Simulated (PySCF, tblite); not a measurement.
# C7H14BN: geometry, infrared bands and NMR shifts

Aim: predict the infrared bands and NMR shifts of C7H14BN (`C=CC/N=C/CB(C)C`).

The runs use tblite 0.8.0 and PySCF 2.14.0, with density-fitted response routines of our own; the level of theory stands in each step. All values are computed, except where a source is named. Atoms count from 0, in the outputs and in this text.

## Step 1: The molecule as given

23 atoms, charge 0, multiplicity 1; geometry from: force field or distance geometry start.

Bonds of the start (Å): C0–C1 1.35, C1–C2 1.50, C2–N3 1.43, N3–C4 1.28, C4–C5 1.49, C5–B6 1.60, B6–C7 1.59, B6–C8 1.60, C0–H9 1.10, C0–H10 1.08, C1–H11 1.08, C2–H12 1.12, C2–H13 1.12, C4–H14 1.10, C5–H15 1.12, C5–H16 1.11, C7–H17 1.12, C7–H18 1.11, C7–H19 1.11, C8–H20 1.10, C8–H21 1.10, C8–H22 1.11.

## Step 2: Geometry optimisation with GFN2-xTB

The job: settings as JSON, then the geometry in Å.

```
{"job": {"kind": "relax", "xc": "GFN2-xTB", "basis": "xTB"}, "charge": 0, "multiplicity": 1}
C     -3.238900    -0.856500     0.910800
C     -3.290300     0.382100     0.384100
C     -2.259300     0.833200    -0.604600
N     -0.965800     0.895600     0.002300
C      0.089100     1.220800    -0.638200
C      1.419500     1.255100     0.032100
B      1.956100    -0.224400     0.309200
C      1.273000    -1.128100     1.432000
C      3.170600    -0.829600    -0.529500
H     -4.002000    -1.164500     1.636200
H     -2.474200    -1.558300     0.622000
H     -4.079300     1.054800     0.699100
H     -2.552600     1.850900    -0.962200
H     -2.250700     0.135500    -1.474800
H      0.021900     1.499400    -1.695800
H      1.352600     1.819100     1.002200
H      2.146700     1.788300    -0.619600
H      0.830200    -2.041600     0.952700
H      0.461700    -0.566200     1.949600
H      2.032500    -1.439000     2.180700
H      2.823000    -1.731300    -1.060400
H      3.996000    -1.089100     0.155900
H      3.535600    -0.079100    -1.260700
```

The run is started by

```console
$ OMP_NUM_THREADS=1 python probes_run.py task.json out
```

The driver reads the jobs from task.json and runs them one after another.

Log:

```text
step      E/eV     max force
  0    -712.78141    1.953
  1    -712.89517    1.714
  2    -712.96671    0.463
  3    -712.99349    0.330
  4    -713.00504    0.333
  5    -713.00943    0.180
  6    -713.01322    0.132
  7    -713.01669    0.117
  8    -713.01880    0.114
  9    -713.02071    0.118
 10    -713.02229    0.117
 11    -713.02391    0.113
 12    -713.02578    0.126
 13    -713.02797    0.131
 14    -713.03027    0.126
 15    -713.03269    0.136
 16    -713.03567    0.154
 17    -713.03950    0.184
 18    -713.04369    0.222
 19    -713.04760    0.182
 20    -713.05090    0.142
 21    -713.05428    0.137
 22    -713.05867    0.183
 23    -713.06381    0.231
 24    -713.06838    0.177
 25    -713.07119    0.193
 26    -713.07282    0.270
 27    -713.07581    0.094
 28    -713.07817    0.075
 29    -713.08023    0.117
 30    -713.08231    0.122
 31    -713.08453    0.108
 32    -713.08674    0.103
 33    -713.08876    0.094
 34    -713.09066    0.097
 35    -713.09256    0.089
 36    -713.09451    0.093
 37    -713.09658    0.099
 38    -713.09889    0.128
 39    -713.10087    0.182
 40    -713.10327    0.173
 41    -713.10539    0.093
 42    -713.10740    0.078
 43    -713.10819    0.074
 44    -713.10957    0.067
 45    -713.11050    0.060
 46    -713.11172    0.085
 47    -713.11306    0.097
 48    -713.11462    0.085
 49    -713.11602    0.075
 50    -713.11711    0.079
 51    -713.11813    0.095
 52    -713.11935    0.099
 53    -713.12102    0.111
 54    -713.12271    0.116
 55    -713.12426    0.095
 56    -713.12571    0.097
 57    -713.12758    0.095
 58    -713.13001    0.135
 59    -713.13245    0.167
 60    -713.13297    0.274
 61    -713.13562    0.091
 62    -713.13676    0.074
 63    -713.13894    0.112
 64    -713.14016    0.105
 65    -713.14115    0.066
 66    -713.14164    0.043
 67    -713.14205    0.034
 68    -713.14236    0.042
 69    -713.14266    0.050
 70    -713.14301    0.042
 71    -713.14352    0.049
 72    -713.14415    0.067
 73    -713.14482    0.071
 74    -713.14551    0.063
 75    -713.14636    0.069
 76    -713.14749    0.088
 77    -713.14886    0.095
 78    -713.15023    0.102
 79    -713.15156    0.116
 80    -713.15292    0.107
 81    -713.15429    0.127
 82    -713.15543    0.142
 83    -713.15648    0.153
 84    -713.15763    0.123
 85    -713.15938    0.101
 86    -713.16104    0.090
 87    -713.16282    0.096
 88    -713.16451    0.114
 89    -713.16662    0.182
 90    -713.16875    0.238
 91    -713.17289    0.129
 92    -713.17888    0.125
 93    -713.18097    0.132
 94    -713.18346    0.128
 95    -713.18610    0.109
 96    -713.18858    0.195
 97    -713.19134    0.115
 98    -713.19403    0.136
 99    -713.19774    0.132
100    -713.19968    0.133
101    -713.20197    0.114
102    -713.20356    0.096
103    -713.20499    0.090
104    -713.20598    0.101
105    -713.20606    0.208
106    -713.20779    0.086
107    -713.20881    0.107
108    -713.21030    0.092
109    -713.21115    0.098
110    -713.21222    0.083
111    -713.21329    0.072
112    -713.21434    0.055
113    -713.21494    0.095
114    -713.21580    0.194
115    -713.21706    0.076
116    -713.21854    0.099
117    -713.21999    0.081
118    -713.22129    0.096
119    -713.22354    0.129
120    -713.22657    0.102
121    -713.22765    0.285
122    -713.23031    0.203
123    -713.23219    0.128
124    -713.23335    0.123
125    -713.23476    0.110
126    -713.23631    0.068
127    -713.23730    0.090
128    -713.23779    0.097
129    -713.23833    0.048
130    -713.23865    0.038
131    -713.23902    0.035
132    -713.23922    0.042
133    -713.23951    0.032
134    -713.23968    0.030
135    -713.23978    0.025
136    -713.23986    0.031
137    -713.23994    0.025
138    -713.24003    0.024
139    -713.24013    0.022
140    -713.24023    0.020
141    -713.24031    0.020
142    -713.24038    0.017
143    -713.24046    0.021
144    -713.24054    0.022
145    -713.24062    0.022
146    -713.24068    0.018
147    -713.24074    0.017
148    -713.24083    0.021
149    -713.24094    0.021
150    -713.24105    0.021
151    -713.24113    0.020
152    -713.24121    0.019
153    -713.24131    0.026
154    -713.24144    0.031
155    -713.24158    0.034
156    -713.24172    0.032
157    -713.24186    0.029
158    -713.24205    0.036
159    -713.24232    0.042
160    -713.24260    0.036
161    -713.24284    0.035
162    -713.24299    0.035
163    -713.24313    0.036
164    -713.24328    0.020
165    -713.24340    0.016
166    -713.24345    0.017
167    -713.24351    0.019
168    -713.24356    0.019
169    -713.24360    0.014
170    -713.24363    0.010
```

Relaxation path: (not every step is listed)

```tsv
step	energy from step 0 (eV)	largest force (eV/Å)
0	0.0000	1.9529
1	-0.1138	1.7138
2	-0.1853	0.4630
3	-0.2121	0.3300
4	-0.2236	0.3334
5	-0.2280	0.1800
6	-0.2318	0.1325
7	-0.2353	0.1174
8	-0.2374	0.1140
23	-0.2824	0.2312
38	-0.3175	0.1281
53	-0.3396	0.1108
68	-0.3610	0.0418
83	-0.3751	0.1526
98	-0.4126	0.1356
113	-0.4335	0.0950
128	-0.4564	0.0965
143	-0.4590	0.0211
158	-0.4606	0.0361
165	-0.4620	0.0158
166	-0.4620	0.0166
167	-0.4621	0.0191
168	-0.4621	0.0190
169	-0.4622	0.0137
170	-0.4622	0.0100
```

Distances of close pairs at the start and the end, largest changes first:

```tsv
bond	before (Å)	after (Å)	change (Å)
C7–H17	1.123	1.088	-0.034
C5–H15	1.124	1.092	-0.032
C0–C1	1.347	1.319	-0.028
C7–H18	1.114	1.087	-0.027
B6–C7	1.595	1.572	-0.023
C5–H16	1.113	1.091	-0.022
C8–H22	1.110	1.088	-0.022
N3–C4	1.276	1.255	-0.021
```

The final coordinates are the input of the step that follows.

## Step 3: Vibrational analysis with GFN2-xTB

The job: settings as JSON, then the geometry in Å.

```
{"job": {"kind": "ir", "xc": "GFN2-xTB", "basis": "xTB"}, "charge": 0, "multiplicity": 1}
C     -3.504666    -0.970095     0.375553
C     -2.911406     0.167542     0.680607
C     -2.304110     1.101662    -0.323164
N     -0.937631     1.347093     0.047225
C     -0.003910     1.006983    -0.719534
C      1.424730     1.156521    -0.337647
B      1.990828    -0.197276     0.292894
C      1.234733    -0.844635     1.509225
C      3.288425    -0.862011    -0.301634
H     -3.921115    -1.615317     1.130308
H     -3.611335    -1.301320    -0.645175
H     -2.802020     0.484146     1.708700
H     -2.830554     2.062850    -0.274178
H     -2.402559     0.690345    -1.342668
H     -0.188614     0.542724    -1.703045
H      1.484793     1.923837     0.437302
H      1.998680     1.487172    -1.204285
H      1.264278    -1.932446     1.504330
H      0.197268    -0.527898     1.586000
H      1.726066    -0.534542     2.432792
H      2.986393    -1.546704    -1.096000
H      3.839688    -1.458331     0.421639
H      3.977287    -0.153317    -0.756128
```

Log:

```text
mode    cm-1     km/mol
  1      -8.2      0.10
  2      35.3      0.23
  3      51.2      0.42
  4      58.7      1.06
  5      80.6      0.42
  6     100.1      2.46
  7     128.6      5.65
  8     226.1      4.63
  9     255.8      1.35
 10     287.1      2.93
 11     295.3      2.19
 12     358.1      5.61
 13     394.4      2.91
 14     429.5      1.18
 15     522.3      1.61
 16     638.2      4.80
 17     670.3      0.50
 18     723.7      0.60
 19     788.2     20.31
 20     856.3     32.50
 21     872.1     12.88
 22     887.2     18.89
 23     894.3     30.99
 24     919.6     41.51
 25     930.0      2.41
 26     967.1     18.03
 27    1013.5     52.12
 28    1025.0     12.04
 29    1103.9     28.91
 30    1117.7      4.38
 31    1137.0    164.55
 32    1159.5    165.98
 33    1167.9     19.56
 34    1186.6     13.42
 35    1236.3    162.74
 36    1259.6      4.56
 37    1303.7     10.01
 38    1347.1     38.94
 39    1382.6     44.15
 40    1389.7     23.41
 41    1415.7      1.17
 42    1446.0      3.23
 43    1451.4      4.56
 44    1479.5      1.55
 45    1480.9      0.59
 46    1486.9      1.26
 47    1495.2      0.89
 48    1717.8     11.28
 49    1751.0    132.26
 50    2786.5    104.81
 51    2822.5    122.84
 52    2909.2     43.96
 53    2977.3     11.87
 54    2984.1     44.40
 55    2989.5      2.18
 56    2992.7     44.09
 57    3026.9     13.33
 58    3031.1     51.58
 59    3036.2     30.02
 60    3041.3     21.22
 61    3071.0     21.03
 62    3093.6     28.44
 63    3121.7     55.17
```

The strongest bands and the atoms that carry them (share of the mass-weighted mode):

```tsv
cm⁻¹	km/mol	atoms
1014	52.1	C2 14 %, H16 14 %, H15 10 %, C5 10 %
1137	164.6	B6 50 %
1160	166.0	B6 46 %, C5 15 %
1236	162.7	H16 50 %, B6 19 %, C5 18 %
1751	132.3	C4 52 %, N3 42 %
2786	104.8	H14 92 %
2822	122.8	H13 91 %
3122	55.2	H9 69 %, H10 18 %
```

## Step 4: Shielding tensors: PBE0/pcSseg-1

Same as in step 3 but for these lines:

```diff
@@ -1,2 +1,2 @@
-{"job": {"kind": "ir", "xc": "GFN2-xTB", "basis": "xTB"}, "charge": 0, "multiplicity": 1}
+{"job": {"kind": "nmr", "xc": "PBE0", "basis": "pcSseg-1"}, "charge": 0, "multiplicity": 1}
 C     -3.504666    -0.970095     0.375553
```

Level: GIAO PBE0/pcSseg-1 NMR shielding, non-relativistic, gas phase.

Log:

```text
coarse grid: 18432 points
cycle   1  E = -354.1168687196  dE =  9.005e-01  |g| = 5.816e-01  |ddm| = 4.112e+00
cycle   2  E = -354.0942957583  dE =  2.257e-02  |g| = 6.735e-01  |ddm| = 1.147e+00
cycle   3  E = -354.2021851920  dE = -1.079e-01  |g| = 1.499e-01  |ddm| = 6.716e-01
cycle   4  E = -354.2066486442  dE = -4.463e-03  |g| = 4.237e-02  |ddm| = 1.308e-01
cycle   5  E = -354.2070389664  dE = -3.903e-04  |g| = 1.066e-02  |ddm| = 4.379e-02
cycle   6  E = -354.2070661660  dE = -2.720e-05  |g| = 3.623e-03  |ddm| = 1.139e-02
cycle   7  E = -354.2070692168  dE = -3.051e-06  |g| = 9.537e-04  |ddm| = 3.269e-03
final grid: 175864 points
cycle   8  E = -354.2567748248  dE = -5.242e-05  |g| = 9.666e-03  |ddm| = 3.346e-02
cycle   9  E = -354.2567701620  dE =  4.663e-06  |g| = 1.066e-02  |ddm| = 1.807e-02
cycle  10  E = -354.2567988349  dE = -2.867e-05  |g| = 1.792e-03  |ddm| = 9.909e-03
cycle  11  E = -354.2567995882  dE = -7.533e-07  |g| = 3.065e-04  |ddm| = 1.512e-03
cycle  12  E = -354.2567996056  dE = -1.748e-08  |g| = 1.315e-04  |ddm| = 3.455e-04
cycle  13  E = -354.2567996094  dE = -3.807e-09  |g| = 4.253e-05  |ddm| = 1.227e-04
cycle  14  E = -354.2567996098  dE = -3.963e-10  |g| = 7.332e-06  |ddm| = 3.655e-05
converged SCF energy = -354.2567996098

GIAO shielding tensors (ppm)
atom      isotropic    diamagn.    paramagn.     s11        s22        s33       span
  0 C       67.632     254.216    -186.584    -42.141     83.512    161.525    203.666
  1 C       38.778     256.910    -218.132    -84.941     45.093    156.181    241.122
  2 C      114.484     248.417    -133.933     91.162    110.167    142.123     50.962
  3 N     -105.763     331.682    -437.445   -427.735   -118.185    228.632    656.368
  4 C       22.262     260.568    -238.307    -75.548     31.567    110.766    186.314
  5 C      140.143     254.246    -114.103    105.951    144.116    170.363     64.413
  6 B       10.810     188.455    -177.646    -53.994    -31.292    117.715    171.708
  7 C      173.582     255.646     -82.064    151.217    181.841    187.689     36.473
  8 C      168.862     252.575     -83.712    150.196    169.838    186.552     36.356
  9 H       26.519      28.920      -2.401     23.685     25.715     30.156      6.471
 10 H       26.399      31.845      -5.447     23.210     26.068     29.918      6.707
 11 H       24.962      31.736      -6.774     22.298     25.264     27.324      5.026
 12 H       26.670      28.624      -1.954     24.312     25.778     29.921      5.609
 13 H       28.060      32.912      -4.852     25.602     28.405     30.172      4.570
 14 H       24.020      35.742     -11.722     22.303     24.550     25.206      2.903
 15 H       29.152      32.604      -3.451     25.974     28.351     33.132      7.158
 16 H       28.948      32.832      -3.884     26.562     28.786     31.498      4.936
 17 H       31.082      32.957      -1.875     27.335     30.070     35.840      8.505
 18 H       30.086      36.147      -6.062     24.681     29.074     36.502     11.821
 19 H       31.420      30.884       0.536     27.082     29.599     37.579     10.497
 20 H       31.046      31.160      -0.114     27.829     29.188     36.121      8.292
 21 H       30.487      29.233       1.253     26.511     29.706     35.243      8.733
 22 H       30.576      29.719       0.857     26.832     29.540     35.357      8.525
```

Wall time 86 s (1 thread of Arm Neoverse N1, shared host); peak memory 1.1 GiB.

Shifts follow as δ = σ(reference) − σ, with reference shieldings (ppm) from runs at the same level and on the same kind of geometry: ¹H TMS 31.72, ¹³C TMS 186.9, ¹⁵N NH3 267.7, ¹¹B BF3·OEt2 100.1. The references are single molecules in the gas phase, so shifts against H2O, NH3, PH3, H3PO4 or CFCl3 are not on the usual liquid scales and can be off by tens of ppm. Atoms listed in one row are averaged.

```tsv
atoms	environment	σ (ppm)	δ (ppm)	δ scaled to CDCl3
C4	C=N carbon	22.3	164.7	158.8
C1	alkene CH	38.8	148.1	142.7
C0	terminal =CH2 carbon	67.6	119.3	114.5
C2	allylic sp3 CH2 bonded to N	114.5	72.4	68.8
C5	sp3 CH2 bonded to B	140.1	46.8	43.7
C7, C8	methyl carbon bonded to B	171.2	15.7	13.4
H14	hydrogen on a C=N carbon	24.02	7.70	7.36
H11	hydrogen on an alkene CH	24.96	6.75	6.47
H10	hydrogen on a terminal =CH2 carbon	26.40	5.32	5.12
H9	hydrogen on a terminal =CH2 carbon	26.52	5.20	5.01
H12, H13	hydrogen on an allylic sp3 CH2 bonded to N	27.37	4.35	4.21
H15, H16	hydrogen on an sp3 CH2 bonded to B	29.05	2.67	2.62
H17, H18, H19, H20, H21, H22	hydrogen on a methyl carbon bonded to B	30.78	0.93	0.99
N3	imine nitrogen	-105.8	373.5	–
B6	boron bonded to 3 C	10.8	89.3	–
```

The scaled column applies a straight-line fit of computed shieldings to shifts measured in CDCl3 (root-mean-square error 0.16 ppm for H, 1.9 ppm for C).

The run also stored atomic charges by several schemes (e):

```tsv
atoms	Mulliken	IAO	Hirshfeld	ESP fit
C0	-0.15	-0.32	-0.11	-0.49
C1	-0.24	-0.13	-0.04	-0.09
C2	0.02	-0.15	-0.03	0.03
N3	-0.41	-0.29	-0.15	-0.54
C4	0.01	0.05	0.05	0.50
C5	-0.35	-0.43	-0.15	-0.75
B6	0.42	0.37	0.23	0.88
C7, C8	-0.50	-0.58	-0.20	-0.79
```

Mayer bond orders: C0–C1 1.98, C1–C2 1.03, C2–N3 0.97, N3–C4 1.90, C4–C5 1.04, C5–B6 0.94, B6–C7 1.08, B6–C8 1.06.

## Step 5: What came out

| quantity | value |
| --- | --- |
| strongest single infrared mode (GFN2-xTB) | 1160 cm⁻¹, 166 km/mol |
| zero-point energy (GFN2-xTB) | 121.2 kcal/mol |
| ¹³C shifts against TMS (PBE0/pcSseg-1, means over atoms taken as alike) | 164.7, 148.1, 119.3, 72.4, 46.8, 15.7 ppm |
| ¹H shifts against TMS (PBE0/pcSseg-1, means over atoms taken as alike) | 7.70, 6.75, 5.32, 5.20, 4.35, 2.67, 0.93 ppm |
| ¹⁵N shifts against NH3 (PBE0/pcSseg-1) | 373.5 ppm |
| ¹¹B shifts against BF3·OEt2 (PBE0/pcSseg-1) | 89.3 ppm |

Over 170 steps the energy fell by 0.462 eV; of the close pairs, C7–H17 changed most, 1.123 to 1.088 Å. The lowest mode is slightly imaginary (8i cm⁻¹), a soft motion within the noise of the Hessian, so the minimum is not strictly shown. The strongest single mode, at 1160 cm⁻¹, is spread over many atoms; the largest shares are those of B6, C5. Unscaled tight-binding wavenumbers are off by several per cent, some by more. Its intensities can rank the bands wrongly. At PBE0/pcSseg-1: Shielding is most anisotropic at N3 (span 656 ppm, paramagnetic term -437 ppm).
